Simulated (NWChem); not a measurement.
# A workflow on the pair AlH2ClO···C2H2O

We compute the energy (singlet C2H4AlClO2, M06-2X/STO-3G), then a single-point energy (singlet AlH2ClO, M06-2X/STO-3G), then the energy (singlet C2H2O, M06-2X/STO-3G), then a single-point energy (singlet AlH2ClO, M06-2X/STO-3G), then a single-point energy (singlet C2H2O, M06-2X/STO-3G) of C2H4AlClO2 and its partners. 

Program for the calculation: NWChem 7.3.0.

### 1 The system as given

The species is C2H4AlClO2 (10 atoms), meant as a singlet with charge 0. The two molecules were placed rigidly side by side, at 0.8 times their contact distance; the pair isn't optimised.

Bond lengths: O1–Al2 1.684 Å, Al2–Cl3 2.096 Å, C6–C7 1.307 Å, C7–O8 1.156 Å, O1–H4 0.956 Å, Al2–H5 1.563 Å, C6–H9 1.080 Å, C6–H10 1.080 Å. Angles: O1–Al2–Cl3 119.8°, C6–C7–O8 180.0°, O1–Al2–H5 119.3°, Cl3–Al2–H5 120.9°, Al2–O1–H4 124.3°, C7–C6–H9 119.5°, C7–C6–H10 119.5°, H9–C6–H10 121.1°.

### 2 A single-point energy at M06-2X/STO-3G (run 1)

mol.nw reads:

```
start mol
title "C2H4AlClO2"
memory 2200 mb

geometry units angstroms noautosym nocenter noautoz
  O       -1.120060       0.385640      -0.506120
  Al       0.421040       0.199640       0.145780
  Cl       1.104940      -1.710660       0.671080
  H       -1.729460      -0.334360      -0.661220
  H        1.323540       1.459740       0.350480
  C        1.590600       0.552470       2.728380
  C        1.870230       1.493920       3.590710
  O        2.117570       2.326850       4.353740
  H        0.700320      -0.043540       2.862840
  H        2.253710       0.383490       1.893060
end

basis spherical bse
  * library STO-3G
end

dft
  xc m06-2x
  mult 1
  grid fine
  convergence energy 1e-08
  maxiter 100
  mulliken
  print low
end

task dft energy
```

Command:

```
nwchem mol.nw > mol.out
```

Log, cut to the lines that bear on the results:

```text
[...]
 d= 0,ls=0.0,diis     1   -920.5523411465 -1.22D+03  4.93D-02  1.10D+00     0.9
[...]
 d= 0,ls=0.0,diis    10   -920.7553793336 -7.74D-09  5.84D-06  3.48D-08     6.6
         Total DFT energy =     -920.755379333565
      One electron energy =    -1877.512188890086
           Coulomb energy =      730.816406275775
    Exchange-Corr. energy =      -76.692853705695
 Nuclear repulsion energy =      302.633256986442
[...]
      Total Density - Mulliken Population Analysis
     ---------------------------------------------
    Atom       Charge   Shell Charges
 -----------   ------   -------------------------------------------------------
    1 O    8     8.47   2.00  1.82  4.65
    2 Al  13    12.04   2.00  1.98  5.79  0.94  1.33
    3 Cl  17    17.48   2.00  2.00  5.99  1.99  5.50
    4 H    1     0.81   0.81
    5 H    1     1.21   1.21
    6 C    6     6.27   1.99  1.10  3.18
    7 C    6     5.78   1.99  1.05  2.73
    8 O    8     8.14   2.00  1.87  4.27
    9 H    1     0.91   0.91
   10 H    1     0.89   0.89
[...]
```

Wall time 7.5 s (1 thread of Intel Xeon Platinum 8488C (Sapphire Rapids), shared host); peak memory 0.12 GiB.

### 3 AlH2ClO: a single-point energy at M06-2X/STO-3G (run 2)

alclh2o.nw reads:

```
start alclh2o
memory stack 880 mb heap 220 mb global 1100 mb
charge 0

geometry units au noautosym nocenter noautoz
  O     -2.11660664     0.72875398    -0.95642819
  Al     0.79565029     0.37726492     0.27548427
  Cl     2.08803398    -3.23267889     1.26815741
  H     -3.26820574    -0.63184883    -1.24952471
  H      2.50112811     2.75850881     0.66231121
end

basis "ao basis" spherical bse
  * library STO-3G
end

dft
  xc m06-2x
  grid fine
  convergence energy 1e-08
  iterations 100
  mulliken
  noprint "final vectors analysis"
end

task dft energy
```

Command:

```
nwchem alclh2o.nw > alclh2o.out
```

Log, cut to the lines that bear on the results:

```text
[...]
          Wavefunction type:  closed shell.
          No. of atoms     :     5
          No. of electrons :    40
[...]
          Charge           :     0
          Spin multiplicity:     1
[...]
          AO basis - number of functions:    25
[...]
              XC Information
              --------------
                       M06-2X Method XC Functional
                     Hartree-Fock (Exact) Exchange  0.540
                        M06-2X Exchange Functional  1.000
                      M06-2X Correlation Potential  1.000
[...]
 d= 0,ls=0.0,diis     1   -770.0950485895 -8.99D+02  5.93D-02  4.69D-01     0.3
[...]
 d= 0,ls=0.0,diis     8   -770.1988560024 -1.35D-09  8.33D-07  4.63D-11     1.8
         Total DFT energy =     -770.198856002408
      One electron energy =    -1327.767996448616
           Coulomb energy =      484.774418735022
    Exchange-Corr. energy =      -56.506869241522
 Nuclear repulsion energy =      129.301590952709
[...]
      Total Density - Mulliken Population Analysis
     ---------------------------------------------
    Atom       Charge   Shell Charges
 -----------   ------   -------------------------------------------------------
    1 O    8     8.46   2.00  1.82  4.65
    2 Al  13    12.04   2.00  1.98  5.79  0.95  1.33
    3 Cl  17    17.48   2.00  2.00  5.99  1.99  5.50
    4 H    1     0.81   0.81
    5 H    1     1.21   1.21
[...]
```

Run time: 2.4 s. Hardware: 1 thread of Intel Xeon Platinum 8488C (Sapphire Rapids), shared host; peak memory 0.11 GiB.

### 4 C2H2O: a single-point energy at M06-2X/STO-3G (run 3)

run.nw reads:

```
echo
start run
title "C2H2O"
memory 2200 mb
charge 0

geometry units au noautosym nocenter noautoz
C   3.00579837  1.04401699  5.15589096
C   3.53422249  2.82309965  6.78545849
O   4.00162735  4.39710923  8.22737622
H   1.32341300 -0.08227868  5.40998354
H   4.25889466  0.72469107  3.57736494
end

basis spherical bse
* library STO-3G
end

dft
xc m06-2x
grid fine
convergence energy 1e-08
maxiter 100
mulliken
noprint "final vectors analysis"
end

task dft energy
```

Command:

```
nwchem run.nw > run.out
```

Log, cut to the lines that bear on the results:

```text
[...]
          Wavefunction type:  closed shell.
          No. of atoms     :     5
          No. of electrons :    22
[...]
          Charge           :     0
          Spin multiplicity:     1
[...]
          AO basis - number of functions:    17
[...]
              XC Information
              --------------
                       M06-2X Method XC Functional
                     Hartree-Fock (Exact) Exchange  0.540
                        M06-2X Exchange Functional  1.000
                      M06-2X Correlation Potential  1.000
[...]
 d= 0,ls=0.0,diis     1   -150.4655436712 -2.09D+02  8.20D-02  6.27D-01     0.2
[...]
 d= 0,ls=0.0,diis     8   -150.5648237497 -5.59D-09  8.44D-06  2.14D-08     1.0
         Total DFT energy =     -150.564823749743
      One electron energy =     -320.822722795466
           Coulomb energy =      131.633341790510
    Exchange-Corr. energy =      -20.164905014486
 Nuclear repulsion energy =       58.789462269700
[...]
      Total Density - Mulliken Population Analysis
     ---------------------------------------------
    Atom       Charge   Shell Charges
 -----------   ------   -------------------------------------------------------
    1 C    6     6.26   1.99  1.09  3.18
    2 C    6     5.79   1.99  1.05  2.74
    3 O    8     8.14   2.00  1.87  4.28
    4 H    1     0.90   0.90
    5 H    1     0.90   0.90
[...]
```

Run time: 1.7 s. Hardware: 1 thread of Intel Xeon Platinum 8488C (Sapphire Rapids), shared host; peak memory 0.11 GiB.

### 5 AlH2ClO among ghost functions: a single-point energy at M06-2X/STO-3G (with ghost functions) (run 4)

alclh2o.nw reads:

```
start alclh2o
memory 2200 mb

geometry units angstroms noautosym nocenter noautoz
 O       -1.120060       0.385640      -0.506120
 Al       0.421040       0.199640       0.145780
 Cl       1.104940      -1.710660       0.671080
 H       -1.729460      -0.334360      -0.661220
 H        1.323540       1.459740       0.350480
 bqC      1.590600     0.552470     2.728380
 bqC      1.870230     1.493920     3.590710
 bqO      2.117570     2.326850     4.353740
 bqH      0.700320    -0.043540     2.862840
 bqH      2.253710     0.383490     1.893060
end

basis spherical bse
 O library STO-3G
 Al library STO-3G
 Cl library STO-3G
 H library STO-3G
 bqC library C STO-3G
 bqO library O STO-3G
 bqH library H STO-3G
end

dft
 xc m06-2x
 mult 1
 grid fine
 convergence energy 1e-08
 maxiter 100
 mulliken
 print low
end

task dft energy
```

Command:

```
nwchem alclh2o.nw > alclh2o.out
```

Log, cut to the lines that bear on the results:

```text
[...]
 d= 0,ls=0.0,diis     1   -770.0988847567 -8.99D+02  3.54D-02  4.71D-01     0.8
[...]
 d= 0,ls=0.0,diis     8   -770.2029950380 -1.51D-09  5.83D-07  6.38D-11     6.0
         Total DFT energy =     -770.202995038012
      One electron energy =    -1327.653252654992
           Coulomb energy =      484.644284957249
    Exchange-Corr. energy =      -56.495627475600
 Nuclear repulsion energy =      129.301600135331
[...]
      Total Density - Mulliken Population Analysis
     ---------------------------------------------
    Atom       Charge   Shell Charges
 -----------   ------   -------------------------------------------------------
    1 O    8     8.46   2.00  1.82  4.65
    2 Al  13    12.04   2.00  1.98  5.79  0.94  1.32
    3 Cl  17    17.47   2.00  2.00  5.99  1.99  5.49
    4 H    1     0.81   0.81
    5 H    1     1.20   1.20
    6 X    0     0.01   0.00  0.00  0.00
    7 X    0     0.00   0.00  0.00  0.00
    8 X    0    -0.00  -0.00 -0.00 -0.00
    9 X    0     0.00   0.00
   10 X    0     0.01   0.01
[...]
```

Run time: 6.9 s. Hardware: 1 thread of Intel Xeon Platinum 8488C (Sapphire Rapids), shared host; peak memory 0.12 GiB.

### 6 C2H2O among ghost functions: a single-point energy at M06-2X/STO-3G (with ghost functions) (run 5)

test.nw reads:

```
start test
title "C2H2O energy"
memory 2200 mb
charge 0

geometry noautosym nocenter noautoz
C      1.590600     0.552470     2.728380
C      1.870230     1.493920     3.590710
O      2.117570     2.326850     4.353740
H      0.700320    -0.043540     2.862840
H      2.253710     0.383490     1.893060
bqO     -1.120060     0.385640    -0.506120
bqAl     0.421040     0.199640     0.145780
bqCl     1.104940    -1.710660     0.671080
bqH     -1.729460    -0.334360    -0.661220
bqH      1.323540     1.459740     0.350480
end

basis spherical bse
C library STO-3G
O library STO-3G
H library STO-3G
bqO library O STO-3G
bqAl library Al STO-3G
bqCl library Cl STO-3G
bqH library H STO-3G
end

dft
xc m06-2x
mult 1
grid fine
convergence energy 1e-08
maxiter 100
mulliken
print low
end

task dft energy
```

Command:

```
nwchem test.nw > test.out
```

Log, cut to the lines that bear on the results:

```text
[...]
 d= 0,ls=0.0,diis     1   -150.4673022146 -2.09D+02  3.33D-02  6.33D-01     1.5
[...]
 d= 0,ls=0.0,diis     9   -150.5673102551 -7.31D-09  3.63D-06  1.65D-08     7.2
         Total DFT energy =     -150.567310255128
      One electron energy =     -320.747600724477
           Coulomb energy =      131.546318385833
    Exchange-Corr. energy =      -20.155494451380
 Nuclear repulsion energy =       58.789466534895
[...]
      Total Density - Mulliken Population Analysis
     ---------------------------------------------
    Atom       Charge   Shell Charges
 -----------   ------   -------------------------------------------------------
    1 C    6     6.26   1.99  1.09  3.18
    2 C    6     5.78   1.99  1.05  2.73
    3 O    8     8.14   2.00  1.87  4.27
    4 H    1     0.90   0.90
    5 H    1     0.90   0.90
    6 X    0    -0.00   0.00  0.00 -0.00
    7 X    0     0.01   0.00  0.00 -0.00  0.01  0.01
    8 X    0     0.00   0.00  0.00 -0.00  0.00  0.00
    9 X    0     0.00   0.00
   10 X    0     0.00   0.00
[...]
```

It took 8.4 s on 1 thread of Intel Xeon Platinum 8488C (Sapphire Rapids), shared host; peak memory 0.12 GiB.

### 7 What came out

| quantity | value |
| --- | --- |
| run 1, M06-2X/STO-3G: total energy | -920.75538 Eh |
| AlH2ClO: total energy | -770.19886 Eh |
| AlH2ClO: dipole moment | 2.17 D |
| C2H2O: total energy | -150.56482 Eh |
| C2H2O: dipole moment | 0.54 D |
| AlH2ClO among ghost functions: total energy | -770.20300 Eh |
| C2H2O among ghost functions: total energy | -150.56731 Eh |
| interaction energy of the rigid parts AlH2ClO and C2H2O (parts in their own basis; closest atoms 2.10 Å apart) | 0.226 eV |
| interaction energy of the rigid parts AlH2ClO and C2H2O (parts in the whole basis, counterpoise; closest atoms 2.10 Å apart) | 0.406 eV |

In words: The interaction energy of the rigid parts AlH2ClO and C2H2O (parts in their own basis; closest atoms 2.10 Å apart) is 0.23 eV (5.2 kcal/mol): the parts repel at this shape. Without counterpoise this holds the superposition error of the basis. The interaction energy of the rigid parts AlH2ClO and C2H2O (parts in the whole basis, counterpoise; closest atoms 2.10 Å apart) is 0.41 eV (9.4 kcal/mol): the parts repel at this shape. The basis-set superposition error is 17.4 kJ/mol. Mulliken charges (AlH2ClO) run from -0.48 on Cl3 to +0.96 on Al2; they depend strongly on the basis.
